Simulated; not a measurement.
This script makes vertical energies of changing the electron count of C2H5AlO2, SMILES C=[CH][Al]([OH])[OH] with the DFT code, driven from Python.

`ip.py`
```python
'''Vertical ionisation energy of C2H5AlO2.'''

import dft as az


def energy_of(molecule, charge=0, unpaired=0):
    calc = molecule.calculation().basis(gaussian='6-31G*').correlation('mp2')
    if charge:
        calc = calc.charge(charge)
    if unpaired:
        calc = calc.spin('collinear', total=unpaired)
    report = calc.run().report
    if report['published_state_doubts']:
        print('  doubts:', report['published_state_doubts'])
    return report['free_energy_ev']


def main() -> None:
    molecule = (
        az.Crystal.molecule()
        .atom('C', (-0.9801, -1.5739, -0.6156))
        .atom('C', (0.1498, -0.9166, -0.6546))
        .atom('Al', (0.3532, 0.9065, 0.0626))
        .atom('O', (-0.9694, 1.7973, 0.8107))
        .atom('O', (2.036, 1.7015, 0.01))
        .atom('H', (-1.9023, -1.0291, -0.2028))
        .atom('H', (-1.1017, -2.5271, -1.0317))
        .atom('H', (1.0538, -1.3972, -1.0899))
        .atom('H', (-1.0224, 1.5445, 1.812))
        .atom('H', (2.4662, 1.4429, 0.9022))
    )

    # total-energy differences at one geometry
    parent = energy_of(molecule, 0, 0)
    cation = energy_of(molecule, 1, 1)
    print(f'E(N)   = {parent:.5f} eV')
    print(f'E(N-1) = {cation:.5f} eV  (1 unpaired)')
    print(f'vertical ionisation energy {cation - parent:.3f} eV')


if __name__ == '__main__':
    main()
```

What does it cost to change the electron count at this fixed geometry?

At this unrelaxed geometry removing an electron costs 10.40 eV.

What the script printed:

```console
$ python ip.py
E(N)   = -12816.27670 eV
E(N-1) = -12805.87949 eV  (1 unpaired)
vertical ionisation energy 10.397 eV
```

Notes:
- Total energies depend on the basis set; only differences at equal settings carry meaning.
- The geometry is a force-field or estimated start, not a minimum of this method, and the basis set is short of its limit. All parts are taken at fixed geometry, without zero-point energy. At an unrelaxed start these energies can be a whole eV from those at the minimum, and a small affinity can change sign.
- It ran for 20 s on 1 thread of Arm Neoverse V2 (shared host), peak memory 0.25 GiB.
